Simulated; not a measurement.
# Li6CaN2: a trial structure relaxed, part 2 of 3

Aim: relax a trial structure of Li6CaN2 and see where it ends.

DFT PBE, scalar-relativistic, plane waves, PAW. The steps go on from the part before.

### Step 4. Rough relaxation on the coarse mesh

input.yaml

```yaml
crystal:
  lattice:
    - [5.18169632, 0.0, 0.0]
    - [-2.59084816, 4.48748065, 0.0]
    - [0.0, 0.0, 5.04473113]
  atoms:
    - { symbol: Li, position: [0.0093537, 0.56705598, 0.27527735] }
    - { symbol: Li, position: [0.43294402, 0.44229772, 0.27527735] }
    - { symbol: Li, position: [0.55770228, 0.9906463, 0.27527735] }
    - { symbol: Li, position: [0.0093537, 0.44229772, 0.72472265] }
    - { symbol: Li, position: [0.55770228, 0.56705598, 0.72472265] }
    - { symbol: Li, position: [0.43294402, 0.9906463, 0.72472265] }
    - { symbol: Ca, position: [0.0, 0.0, 0.0] }
    - { symbol: "N", position: [0.33333333, 0.66666667, 0.5] }
    - { symbol: "N", position: [0.66666667, 0.33333333, 0.0] }
basis:
  ecutwfc: 420
kpoints:
  mp_grid: { grid: [6, 6, 4] }
hamiltonian:
  xc: pbe
scf:
  occupations: { method: gaussian, width: 0.1 }
  lower_state_search: "off"
output:
  forces: true
  stress: true
  eigenvalues: true
relax:
  adjacent_minimum: "off"
  f_tol: 0.04
  max_steps: 70
  cell: { stress_tol: 0.4 }
```

Command:

```sh
$ dft run input.yaml --threads 1 --pin off --max-ram 2560MiB --backend cpu --events-out ev --progress --plain --runs-dir out
```

The program printed:

```text
Warning: RAYON_NUM_THREADS=1 ignored (pool sized by the plan → 1); use --threads N
Engine: dft, x86_64-unknown-linux-gnu
Pseudopotentials: kind: paw
Pseudopotential: Li, paw, valence charge 3, recommended cutoff 420 eV (normal), Li.paw
Pseudopotential: Ca, paw, valence charge 10, recommended cutoff 420 eV (normal), Ca.paw
Pseudopotential: N, paw, valence charge 5, recommended cutoff 420 eV (normal), N.paw
Functional definition: PBE
  parameter kappa = 0.804
  parameter beta = 0.06672455060314922
  exchange = pbe_x(kappa = kappa, mu = beta*pi^2/3)
  correlation = pbe_c(beta = beta)
Crystal: 9 atoms, lattice volume = 117.304 Å³
Basis set: ecut = 420 eV, 2303 PW (Γ), exchange–correlation on 72×72×72 points (8 copies of the dense FFT grid, shifted against one another)
Bands: 28, of which v1, the nominal top of the filled ones, is band 19 counted from 1 (18 counted from 0)
Symmetry: 6 space group operations
Space group: P312 (ITA 149), of the structure as read, at distance tolerance 4.9e-5 Å
k-points: 24 of 144 (time reversal used)
Non-local potential: Li, projectors of the file, l = 0: 3, l = 1: 2, l = 2: 1
Non-local potential: Ca, projectors of the file, l = 0: 3, l = 1: 2, l = 2: 2
Non-local potential: N, projectors of the file, l = 0: 2, l = 1: 2, l = 2: 1
PAW form: soft (Blöchl's): semilocal exchange-correlation on the pseudo side does not see the compensation charge
PAW one-centre angular grid: Li, 110 points (default); XC on 64 Gauss nodes
PAW one-centre angular grid: Ca, 110 points (default); XC on 64 Gauss nodes
PAW one-centre angular grid: N, 110 points (default); XC on 64 Gauss nodes
Initial density: superposition of atomic densities (neutral atoms: chi_scale 0, normalization atom), corrected by the library's trained network
Initial wavefunctions: pseudopotential atomic-orbital guess
Functional: x = pbe(κ = 0.804, μ = 0.2195149727645171), c = pbe(β = 0.06672455060314922)
SCF iter   1: F=—  HF=-3813.284288 eV  |F-HF|=—  |Δ(HF+E_count)|=         —  Δρ=7.39e-3  dr2=1.37e-1  ethr=1.77e-3  ⟨swp⟩=9.3  Hψ=3926  notcnv=0
preconditioner: auto → Kerker (q_TF=auto, 2.261 Å⁻¹)  [metal: Δε(μ)=0.019 eV  Ē_g=6.851 eV  σ=0.100 eV  W_gap=0.11  n_scr=20 (ndim 8)  ℏωp=14.5 eV  f_vac=0.000  D(μ)=3.82/eV (n_scr^D=26)]
SCF iter   2: F=—  HF=-3813.268663 eV  |F-HF|=—  |Δ(HF+E_count)|=   1.56e-2  Δρ=4.11e-3  dr2=5.10e-2  ethr=3.61e-4  ⟨swp⟩=1.0  Hψ=864  notcnv=0
SCF iter   3: F=—  HF=-3813.260554 eV  |F-HF|=—  |Δ(HF+E_count)|=   8.11e-3  Δρ=1.12e-3  dr2=2.00e-3  ethr=1.34e-4  ⟨swp⟩=1.9  Hψ=680  notcnv=0
SCF iter   4: F=—  HF=-3813.260387 eV  |F-HF|=—  |Δ(HF+E_count)|=   1.67e-4  Δρ=5.20e-4  dr2=5.70e-4  ethr=5.27e-6  ⟨swp⟩=2.0  Hψ=818  notcnv=0
SCF iter   5: F=—  HF=-3813.260297 eV  |F-HF|=—  |Δ(HF+E_count)|=   8.92e-5  Δρ=1.01e-4  dr2=1.50e-5  ethr=1.50e-6  ⟨swp⟩=2.1  Hψ=785  notcnv=0
SCF iter   6: F=—  HF=-3813.260313 eV  |F-HF|=—  |Δ(HF+E_count)|=   1.59e-5  Δρ=2.62e-5  dr2=1.54e-6  ethr=3.94e-8  ⟨swp⟩=1.7  Hψ=805  notcnv=0  defer=1
SCF iter   7: F=-3813.260313 eV  HF=-3813.260313 eV  |F-HF|=3.69e-8  |Δ(HF+E_count)|=   1.06e-7  Δρ=5.65e-6  dr2=7.67e-8  ethr=2.63e-10  ⟨swp⟩=7.0  Hψ=2729  notcnv=0
SCF 1 converged in 7 iterations: F = -3813.260313 eV  dr2 = 7.67e-8
relax step   1: F+E_penalty+E_count = -3813.26031335 eV  Δ(F+E_penalty+E_count) = +0.000e0 eV  max|allowed force component| = 5.200e-1 eV/Å  Δτ_max = 0.0000 Å  P = +4.217 GPa  Ω = 117.304 Å³  (7 SCF iters, dr2 threshold 1.00e-7 eV, accepted)
Crystal: 9 atoms, lattice volume = 124.759 Å³
Basis set: ecut = 420 eV, 2435 PW (Γ), exchange–correlation on 72×72×72 points (8 copies of the dense FFT grid, shifted against one another)
Initial density: handed on by an earlier stage of this run
Initial wavefunctions: those handed on with the density
iter 1 solved again at ethr=6.34e-4 eV; its pass at ethr=3.10e-3 eV (dr2=2.41e-1 eV) is discarded
SCF iter   1: F=—  HF=-3813.694031 eV  |F-HF|=—  |Δ(HF+E_count)|=         —  Δρ=1.10e-2  dr2=2.41e-1  ethr=6.34e-4  ⟨swp⟩=1.0  Hψ=3512  notcnv=0
preconditioner: auto → Kerker (q_TF=auto, 2.238 Å⁻¹)  [metal: Δε(μ)=0.008 eV  Ē_g=6.837 eV  σ=0.100 eV  W_gap=0.04  n_scr=20 (ndim 8)  ℏωp=14.1 eV  f_vac=0.000  D(μ)=3.72/eV (n_scr^D=20)]
SCF iter   2: F=—  HF=-3813.677922 eV  |F-HF|=—  |Δ(HF+E_count)|=   1.61e-2  Δρ=5.72e-3  dr2=7.53e-2  ethr=6.34e-4  ⟨swp⟩=1.0  Hψ=672  notcnv=0
SCF iter   3: F=—  HF=-3813.670121 eV  |F-HF|=—  |Δ(HF+E_count)|=   7.80e-3  Δρ=8.60e-4  dr2=2.44e-3  ethr=1.98e-4  ⟨swp⟩=1.5  Hψ=695  notcnv=0
SCF iter   4: F=—  HF=-3813.669604 eV  |F-HF|=—  |Δ(HF+E_count)|=   5.17e-4  Δρ=2.31e-4  dr2=1.05e-4  ethr=6.43e-6  ⟨swp⟩=2.2  Hψ=946  notcnv=0
SCF iter   5: F=—  HF=-3813.669608 eV  |F-HF|=—  |Δ(HF+E_count)|=   4.14e-6  Δρ=5.48e-5  dr2=7.12e-6  ethr=2.77e-7  ⟨swp⟩=2.4  Hψ=846  notcnv=0
SCF iter   6: F=-3813.669608 eV  HF=-3813.669608 eV  |F-HF|=1.38e-7  |Δ(HF+E_count)|=   1.11e-7  Δρ=1.53e-5  dr2=5.97e-7  ethr=2.37e-9  ⟨swp⟩=6.7  Hψ=2755  notcnv=0
SCF 2 converged in 6 iterations: F = -3813.669608 eV  dr2 = 5.97e-7
relax step   2: F+E_penalty+E_count = -3813.66960773 eV  Δ(F+E_penalty+E_count) = -4.093e-1 eV  max|allowed force component| = 3.109e-1 eV/Å  Δτ_max = 0.1280 Å  P = +1.764 GPa  Ω = 124.759 Å³  energy of the carried Pulay correction = -6.892e-3 eV  (6 SCF iters, dr2 threshold 9.00e-7 eV, accepted)
Crystal: 9 atoms, lattice volume = 125.629 Å³
SCF iter   1: F=—  HF=-3814.143889 eV  |F-HF|=—  |Δ(HF+E_count)|=         —  Δρ=3.07e-2  dr2=2.58e0  ethr=3.10e-3  ⟨swp⟩=6.6  Hψ=2807  notcnv=0
preconditioner: auto → Kerker (q_TF=auto, 2.235 Å⁻¹)  [metal: Δε(μ)=0.034 eV  Ē_g=6.743 eV  σ=0.100 eV  W_gap=0.19  n_scr=20 (ndim 8)  ℏωp=14.1 eV  f_vac=0.000  D(μ)=4.50/eV (n_scr^D=26)]
SCF iter   2: F=—  HF=-3813.892429 eV  |F-HF|=—  |Δ(HF+E_count)|=   2.51e-1  Δρ=1.55e-2  dr2=8.20e-1  ethr=3.10e-3  ⟨swp⟩=1.3  Hψ=875  notcnv=0  defer=5
SCF iter   3: F=—  HF=-3813.763293 eV  |F-HF|=—  |Δ(HF+E_count)|=   1.29e-1  Δρ=2.62e-3  dr2=1.95e-2  ethr=2.16e-3  ⟨swp⟩=2.0  Hψ=806  notcnv=0  defer=22
SCF iter   4: F=—  HF=-3813.758667 eV  |F-HF|=—  |Δ(HF+E_count)|=   4.63e-3  Δρ=7.34e-4  dr2=1.49e-3  ethr=5.12e-5  ⟨swp⟩=1.8  Hψ=1000  notcnv=0  defer=75
SCF iter   5: F=—  HF=-3813.758611 eV  |F-HF|=—  |Δ(HF+E_count)|=   5.52e-5  Δρ=2.25e-4  dr2=1.09e-4  ethr=3.93e-6  ⟨swp⟩=2.1  Hψ=727  notcnv=0  defer=75
SCF iter   6: F=—  HF=-3813.758642 eV  |F-HF|=—  |Δ(HF+E_count)|=   3.09e-5  Δρ=6.80e-5  dr2=9.24e-6  ethr=2.87e-7  ⟨swp⟩=2.2  Hψ=793  notcnv=0  defer=75
SCF iter   7: F=—  HF=-3813.758642 eV  |F-HF|=—  |Δ(HF+E_count)|=   1.75e-7  Δρ=1.77e-5  dr2=1.12e-6  ethr=2.37e-9  ⟨swp⟩=9.1  Hψ=3137  notcnv=0
SCF iter   8: F=-3813.758642 eV  HF=-3813.758642 eV  |F-HF|=4.26e-8  |Δ(HF+E_count)|=   1.04e-7  Δρ=5.55e-6  dr2=9.77e-8  ethr=2.37e-9  ⟨swp⟩=4.8  Hψ=2303  notcnv=0
SCF 3 converged in 8 iterations: F = -3813.758642 eV  dr2 = 9.77e-8
relax step   3: F+E_penalty+E_count = -3813.75864209 eV  Δ(F+E_penalty+E_count) = -8.903e-2 eV  max|allowed force component| = 4.651e-1 eV/Å  Δτ_max = 0.2000 Å  P = +2.019 GPa  Ω = 125.629 Å³  energy of the carried Pulay correction = -7.669e-3 eV  (8 SCF iters, dr2 threshold 9.00e-7 eV, accepted)
Crystal: 9 atoms, lattice volume = 130.912 Å³
Basis set: ecut = 420 eV, 2555 PW (Γ), exchange–correlation on 72×72×72 points (8 copies of the dense FFT grid, shifted against one another)
iter 1 solved again at ethr=1.56e-3 eV; its pass at ethr=3.10e-3 eV (dr2=5.93e-1 eV) is discarded
SCF iter   1: F=—  HF=-3814.028547 eV  |F-HF|=—  |Δ(HF+E_count)|=         —  Δρ=1.28e-2  dr2=5.93e-1  ethr=1.56e-3  ⟨swp⟩=1.0  Hψ=3552  notcnv=0
preconditioner: auto → Kerker (q_TF=auto, 2.220 Å⁻¹)  [metal: Δε(μ)=0.089 eV  Ē_g=6.700 eV  σ=0.100 eV  W_gap=0.44  n_scr=20 (ndim 8)  ℏωp=13.8 eV  f_vac=0.000  D(μ)=3.69/eV (n_scr^D=20)]
SCF iter   2: F=—  HF=-3813.960687 eV  |F-HF|=—  |Δ(HF+E_count)|=   6.79e-2  Δρ=6.94e-3  dr2=2.24e-1  ethr=1.56e-3  ⟨swp⟩=1.0  Hψ=672  notcnv=0
SCF iter   3: F=—  HF=-3813.913883 eV  |F-HF|=—  |Δ(HF+E_count)|=   4.68e-2  Δρ=1.30e-3  dr2=7.24e-3  ethr=5.89e-4  ⟨swp⟩=2.0  Hψ=909  notcnv=0
SCF iter   4: F=—  HF=-3813.912122 eV  |F-HF|=—  |Δ(HF+E_count)|=   1.76e-3  Δρ=3.06e-4  dr2=1.51e-4  ethr=1.91e-5  ⟨swp⟩=2.4  Hψ=1017  notcnv=0
SCF iter   5: F=—  HF=-3813.912185 eV  |F-HF|=—  |Δ(HF+E_count)|=   6.27e-5  Δρ=1.04e-4  dr2=2.65e-5  ethr=3.98e-7  ⟨swp⟩=1.8  Hψ=695  notcnv=0
SCF iter   6: F=—  HF=-3813.912186 eV  |F-HF|=—  |Δ(HF+E_count)|=   6.76e-7  Δρ=2.08e-5  dr2=1.28e-6  ethr=6.98e-8  ⟨swp⟩=2.0  Hψ=809  notcnv=0
SCF iter   7: F=-3813.912186 eV  HF=-3813.912186 eV  |F-HF|=5.63e-8  |Δ(HF+E_count)|=   6.08e-8  Δρ=6.34e-6  dr2=1.17e-7  ethr=2.37e-9  ⟨swp⟩=7.1  Hψ=2626  notcnv=0
SCF 4 converged in 7 iterations: F = -3813.912186 eV  dr2 = 1.17e-7
relax step   4: F+E_penalty+E_count = -3813.91218562 eV  Δ(F+E_penalty+E_count) = -1.535e-1 eV  max|allowed force component| = 1.525e-2 eV/Å  Δτ_max = 0.0915 Å  P = -0.063 GPa  Ω = 130.912 Å³  energy of the carried Pulay correction = -1.227e-2 eV  (7 SCF iters, dr2 threshold 9.00e-7 eV, accepted)
Basis set: ecut = 420 eV, 2555 PW (Γ), exchange–correlation on 80×80×72 points (8 copies of the dense FFT grid, shifted against one another)
Initial wavefunctions: pseudopotential atomic-orbital guess (no wavefunctions were taken with the density)
iter 1 solved again at ethr=4.03e-6 eV; its pass at ethr=3.10e-3 eV (dr2=1.53e-3 eV) is discarded
SCF iter   1: F=—  HF=-3813.932846 eV  |F-HF|=—  |Δ(HF+E_count)|=         —  Δρ=5.41e-4  dr2=8.42e-5  ethr=4.03e-6  ⟨swp⟩=1.8  Hψ=4730  notcnv=0
preconditioner: auto → Kerker (q_TF=auto, 2.220 Å⁻¹)  [metal: Δε(μ)=0.071 eV  Ē_g=6.625 eV  σ=0.100 eV  W_gap=0.38  n_scr=20 (ndim 8)  ℏωp=13.8 eV  f_vac=0.000  D(μ)=3.98/eV (n_scr^D=26)]
SCF iter   2: F=—  HF=-3813.933593 eV  |F-HF|=—  |Δ(HF+E_count)|=   7.47e-4  Δρ=2.61e-4  dr2=1.03e-5  ethr=2.22e-7  ⟨swp⟩=2.0  Hψ=870  notcnv=0
SCF iter   3: F=—  HF=-3813.933855 eV  |F-HF|=—  |Δ(HF+E_count)|=   2.62e-4  Δρ=4.38e-5  dr2=4.89e-7  ethr=2.71e-8  ⟨swp⟩=2.0  Hψ=890  notcnv=0
SCF iter   4: F=—  HF=-3813.933859 eV  |F-HF|=—  |Δ(HF+E_count)|=   4.62e-6  Δρ=2.42e-6  dr2=7.62e-9  ethr=1.29e-9  ⟨swp⟩=2.0  Hψ=890  notcnv=0
iter 5 did not close the SCF: its close was put off for the readings that it lacked (scf_convergence_deferred on its scf_iter line)
SCF iter   5: F=-3813.933859 eV  HF=-3813.933859 eV  |F-HF|=7.12e-10  |Δ(HF+E_count)|=   2.04e-9  Δρ=4.69e-7  dr2=1.14e-9  ethr=2.01e-11  ⟨swp⟩=2.0  Hψ=813  notcnv=0
SCF iter   6: F=-3813.933859 eV  HF=-3813.933859 eV  |F-HF|=3.27e-11  |Δ(HF+E_count)|=  2.44e-10  Δρ=1.45e-7  dr2=7.78e-11  ethr=2.99e-12  ⟨swp⟩=2.0  Hψ=1914  notcnv=0
SCF 5 converged in 6 iterations: F = -3813.933859 eV  dr2 = 7.78e-11
relax step   5: F+E_penalty+E_count = -3813.93385924 eV  Δ(F+E_penalty+E_count) = -2.167e-2 eV  max|allowed force component| = 1.513e-2 eV/Å  Δτ_max = 0.0000 Å  P = +0.159 GPa  Ω = 130.912 Å³  stress off target by 2.69e-1 GPa  SCF on the basis re-selected at this cell (its energy is not comparable with the rows above)  (6 SCF iters)
basis re-selected at this cell: Δ(F+E_penalty+E_count) = -2.167e-2 eV, ΔP = +0.222 GPa vs the last step (what re-selecting the basis moved, of the pressure what is left beyond the Pulay correction that the steps carried, after the strain that the cell walked since its last selection, with what the two solves' SCF thresholds leave and, on support functions, any second-order correction that the steps lacked; it is no measure of the basis error at this ecutwfc). The dense FFT grid was sized anew with the basis: this SCF ran on 40×40×36 points, the steps before it on 36×36×36, so part of this shift can come from that change (see relax.cell in the input reference). This SCF's stress stands 2.69e-1 GPa from its target on what of the cell is left free (relax.cell.stress_tol is 4.00e-1 GPa) and its largest allowed force component is 1.51e-2 eV/Å (relax.f_tol is 4.00e-2 eV/Å): within both
SCF converged after 6 iterations
Free energy (F): -3813.933859 eV
Harris-Foulkes:  -3813.933859 eV  (|F-HF|=3.27e-11)
Internal energy: -3813.913917 eV  (E = F + TS)
E sigma→0 (E₀):  -3813.923888 eV
Entropy (-TS):   -0.019942 eV (-2.216 meV/atom)
Fermi energy:    4.509382 eV
--- Per-component energies (eV) ---
  E_band       = -697.838443
  E_kinetic    = 666.160306
  E_local      = -2120.486881  (includes V_loc(G=0)·N_el)
  E_nonlocal   = -42.912508
  E_hartree    = 691.104484
  E_xc         = -321.170386
  E_vxc        = -406.001121  (∫ρ·V_xc dr)
  E_paw        = -1237.554931  (= ΣΔE_a)
  E_vpaw       = -176.807542  (= ΣTr[D̂ρ^β])
  E_aug_tail   = 0.000237  (compensation charges beyond the density's cutoff)
  E_ewald      = -1449.054238
  E_smearing   = -0.019942  (= −TS)
  E_closure    = -0.000000  (closes the sum)
  Σ components = -3813.933859   (vs F -3813.933859, Δ=0.00e0)
--- Forces (eV/Å), atoms counted from 1 ---
  atom   1  Li     0.00318329    -0.01494617    -0.01513488
  atom   2  Li     0.01135212     0.01022990    -0.01513488
  atom   3  Li    -0.01453541     0.00471627    -0.01513488
  atom   4  Li    -0.01135212     0.01022990     0.01513488
  atom   5  Li    -0.00318329    -0.01494617     0.01513488
  atom   6  Li     0.01453541     0.00471627     0.01513488
  atom   7  Ca     0.00000000    -0.00000000     0.00000000
  atom   8  N      0.00000000    -0.00000000     0.00000000
  atom   9  N      0.00000000    -0.00000000     0.00000000
  max |Σ_I F_I| component: 6.13e-17 eV/Å
--- Stress (GPa, compression-positive) ---
        0.268821       0.000000       0.000000
        0.000000       0.268821       0.000000
        0.000000       0.000000      -0.059640
  P = ⅓ Tr σ = 0.1593 GPa (1.593 kbar)
--- Band table (eV; the first three rows and the last of 24) ---
  k-point 0: bands = ["-41.4622", "-41.4215", "-41.4215", "-41.4119", "-41.3766", "-41.3766", "-38.3293", "-19.3610", "-19.3349", "-19.3349", "-8.8314", "-8.4037", "1.3543", "1.3543", "1.6507", "2.1492", "2.1986", "2.1986", "2.2645", "3.3992", "5.5213", "5.5213", "5.6514", "5.6514", "6.5411", "7.1701", "7.1701", "8.7545"]
  k-point 1: bands = ["-41.4563", "-41.4179", "-41.4163", "-41.4163", "-41.3818", "-41.3818", "-38.3293", "-19.3624", "-19.3348", "-19.3348", "-8.8161", "-8.4068", "1.1799", "1.4103", "1.4181", "1.4744", "2.1561", "2.1650", "3.1842", "4.2577", "5.2394", "5.2404", "5.7230", "5.7306", "6.8006", "7.5107", "7.5165", "7.6788"]
  k-point 2: bands = ["-41.4472", "-41.4270", "-41.4085", "-41.4085", "-41.3896", "-41.3896", "-38.3293", "-19.3639", "-19.3346", "-19.3346", "-8.8002", "-8.4105", "0.9733", "1.0691", "1.4849", "1.4849", "2.1111", "2.1111", "4.3257", "4.4795", "5.0735", "5.0735", "5.7107", "5.7107", "6.3688", "7.8695", "7.9689", "7.9689"]
  k-point 23: bands = ["-41.4388", "-41.4336", "-41.4164", "-41.4019", "-41.3977", "-41.3819", "-38.3296", "-19.3629", "-19.3367", "-19.3355", "-8.7736", "-8.4035", "0.6788", "1.0934", "1.2299", "1.7361", "1.9053", "1.9770", "4.6650", "4.8108", "5.4807", "5.5332", "6.0297", "6.1480", "6.1963", "6.9192", "7.1227", "7.5789"]
--- Relaxed structure (4 steps of the walk, 4 accepted, 1 SCFs on fresh bases) ---
  F+E_penalty+E_count = -3813.93385924 eV   max|allowed force component| = 1.513e-2 eV/Å   (the final SCF, on the basis selected at the relaxed cell)
  cell:  # Å, volume = 130.9116 Å³
    - [5.429138253662691, 0.0, -1.3590966027029178e-32]
    - [-2.7145691268313454, 4.701771648329775, 3.617550116342384e-33]
    - [-1.6936605195517394e-32, -2.778661789889572e-33, 5.128443438965755]
  atoms:
    - { symbol: Li, position: [0.0039220437830432, 0.5038982763144191, 0.26217292499335165] }
    - { symbol: Li, position: [0.4961017236855811, 0.5000237674686243, 0.26217292499335165] }
    - { symbol: Li, position: [0.4999762325313759, 0.996077956216957, 0.26217292499335165] }
    - { symbol: Li, position: [0.0039220437830432275, 0.5000237674686243, 0.7378270750066485] }
    - { symbol: Li, position: [0.4999762325313759, 0.5038982763144191, 0.7378270750066485] }
    - { symbol: Li, position: [0.49610172368558114, 0.996077956216957, 0.7378270750066485] }
    - { symbol: Ca, position: [-3.819438313872294e-19, 1.288565241611966e-19, -5.73113951723068e-19] }
    - { symbol: N, position: [0.3333333333333333, 0.6666666666666666, 0.5] }
    - { symbol: N, position: [0.6666666666666666, 0.3333333333333333, -5.73113951723068e-19] }
```

Wall time 25 s (1 thread of Intel Xeon Platinum 8488C (Sapphire Rapids), shared host); peak memory 0.45 GiB.

The steps of the relaxation:

```csv
step,energy from step 1 (eV/cell),largest force component (eV/Å),pressure (GPa),volume (Å³)
1,0.0000,0.5200,4.22,117.30
2,-0.4093,0.3109,1.76,124.76
3,-0.4983,0.4651,2.02,125.63
4,-0.6519,0.0152,-0.06,130.91
5,-0.6735,0.0151,0.16,130.91
```

Step 1 is the start. Step 5 repeats the geometry before it on a plane-wave basis chosen anew for that cell, so its energy need not be comparable with the rows above.

|  | before | after | change |
| --- | --- | --- | --- |
| a (Å) | 5.182 | 5.429 | +4.8 % |
| b (Å) | 5.182 | 5.429 | +4.8 % |
| c (Å) | 5.045 | 5.128 | +1.7 % |
| volume (Å³/atom) | 13.03 | 14.55 | +11.6 % |
| shortest distance (Å) | 1.872 | 1.971 | +5.3 % |
| space group (0.01 Å) | P312 | P312 | same |

The run keeps the 6 symmetry operations of the start, so it could not have lowered the symmetry.

### Step 5. Spin check on a coarse mesh

input.yaml

```yaml
crystal:
  lattice:
    - [5.4291382537, 0.0, 0.0]
    - [-2.7145691268, 4.7017716483, 0.0]
    - [0.0, 0.0, 5.128443439]
  atoms:
    - { symbol: Li, position: [0.0039220438, 0.5019610219, 0.262172925] }
    - { symbol: Li, position: [0.4980389781, 0.5019610219, 0.262172925] }
    - { symbol: Li, position: [0.4980389781, 0.9960779562, 0.262172925] }
    - { symbol: Li, position: [0.0039220438, 0.5019610219, 0.737827075] }
    - { symbol: Li, position: [0.4980389781, 0.5019610219, 0.737827075] }
    - { symbol: Li, position: [0.4980389781, 0.9960779562, 0.737827075] }
    - { symbol: Ca, position: [0.0, 0.0, 0.0] }
    - { symbol: "N", position: [0.3333333333, 0.6666666667, 0.5], spin: 1.0 }
    - { symbol: "N", position: [0.6666666667, 0.3333333333, 0.0], spin: 1.0 }
basis:
  ecutwfc: 420
kpoints:
  mp_grid: { grid: [6, 6, 4] }
hamiltonian:
  xc: pbe
scf:
  occupations: { method: gaussian, width: 0.1 }
  lower_state_search: "off"
output:
  forces: true
  stress: true
  eigenvalues: true
  populations: true
magnetization:
  spin_polarized: true
```

Command:

```sh
$ dft run input.yaml --threads 1 --pin off --max-ram 2560MiB --backend cpu --events-out ev --progress --plain --runs-dir out
```

The program printed, shortened:

```text
[...]
SCF converged after 21 iterations
Magnetization: 0.0001 μB (19.0000 up, 19.0000 down)
Absolute magnetization: 0.0001 μB (∫|ρ↑−ρ↓|, with the PAW one-centre terms)
Spin contamination: 0.0000 ħ² per cell (⟨S²⟩ above its minimum at these occupations)
[...]
Free energy (F): -3813.934318 eV
[...]
E sigma→0 (E₀):  -3813.924346 eV
Entropy (-TS):   -0.019943 eV (-2.216 meV/atom)
Fermi energy:    4.509455 eV
[...]
--- Band table (eV; the first three rows and the last of 42) ---
[...]
--- Löwdin populations: 9 sites ---
  site symbol       q [e]    m [muB]
     0     Li      2.4953     0.0000
     1     Li      2.4953     0.0000
     2     Li      2.4953     0.0000
     3     Li      2.4953     0.0000
     4     Li      2.4953     0.0000
     5     Li      2.4953     0.0000
     6     Ca      8.8154     0.0000
     7      N      6.5279     0.0000
     8      N      6.5244     0.0000
  spilling = 0.030545 (of n_electrons = 38.000000)
```

It took 22 s on 1 thread of Intel Xeon Platinum 8488C (Sapphire Rapids), shared host; peak memory 0.49 GiB.

By site:

| atom | Löwdin electrons |
| --- | --- |
| Li1 | 2.50 |
| Li2 | 2.50 |
| Li3 | 2.50 |
| Li4 | 2.50 |
| Li5 | 2.50 |
| Li6 | 2.50 |
| Ca7 | 8.82 |
| N8 | 6.53 |
| N9 | 6.52 |

The Löwdin counts miss 1.16 of the 38 electrons, which the atomic orbitals do not span, so they are no charges.

The same cell is solved with trial moments on N. The largest site moment that stays is 0.00 μB and the cell's total 0.00 μB. The workflow keeps spin only above 0.25 μB on a site, so the next run goes without spin.

[end of part 2 of 3]
